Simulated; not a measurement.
# Zr2S2N: the cost of one run

Program: an electronic-structure code. Level of theory: DFT PBE+D3(BJ), scalar-relativistic, plane waves, PAW. These are calculated values, not measurements.

### 1 The starting structure

The structure is trigonal, space group P-3m1 (No. 164). The conventional cell has a = 3.245 Å, b = 3.245 Å, c = 24.394 Å, α = 90.00°, β = 90.00°, γ = 120.00°. Around Zr (site symmetry 3m) lie 3 N at 2.28 Å and 3 S at 2.66 Å. Around N (site symmetry -3m) lie 6 Zr at 2.28 Å. Around S (site symmetry 3m) lie 3 Zr at 2.66 Å.

As a file:

```
Zr N S
1.0
     3.24470    0.00000    0.00000
    -1.62235    2.80999    0.00000
     0.00000    0.00000   24.39366
Zr N S
2 1 2
Cartesian
  0.0000 1.8733 13.5052
  1.6224 0.9367 10.8884
  0.0000 0.0000 12.1968
  0.0000 0.0000 15.3937
  0.0000 0.0000 9.0000
```

Free-standing sheet.

### 2 Relaxing the sheet and its cell in the plane

File input.yaml:

```yaml
crystal:
  lattice:
    - [3.2447, 0.0, 0.0]
    - [-1.62235, 2.80999263, 0.0]
    - [0.0, 0.0, 24.3936642768]
  atoms:
    - { symbol: Zr, position: [0.33333333, 0.66666667, 0.5536361698] }
    - { symbol: Zr, position: [0.66666667, 0.33333333, 0.4463638302] }
    - { symbol: "N", position: [0.0, 0.0, 0.5] }
    - { symbol: S, position: [0.0, 0.0, 0.6310517396] }
    - { symbol: S, position: [0.0, 0.0, 0.3689482604] }
basis:
  ecutwfc: 420.0
  fft_grid_basis: typed
kpoints:
  mp_grid: { grid: [12, 12, 1] }
hamiltonian:
  xc: pbe
  dispersion: d3bj
  pseudopotentials: { kind: paw }
scf:
  occupations: { method: gaussian, width: 0.05 }
output:
  forces: true
  eigenvalues: true
  stress: true
efield:
  axis: 3
  dipole_correction: true
  ramp_width: 0.04
relax:
  adjacent_minimum: "off"
  f_tol: 0.02
  max_steps: 60
  cell: { fix: [c, alpha, beta], stress_tol: 0.05 }
```

Run with:

```bash
> dft run input.yaml --threads 1 --pin off --max-ram 2211MiB --backend cpu --events-out ev --progress --plain --runs-dir out
```

**Question.** How long does this run take on 1 thread of Arm Neoverse N1, shared host, and how much memory does it need?

About 3 min, with a peak of 0.46 GiB.
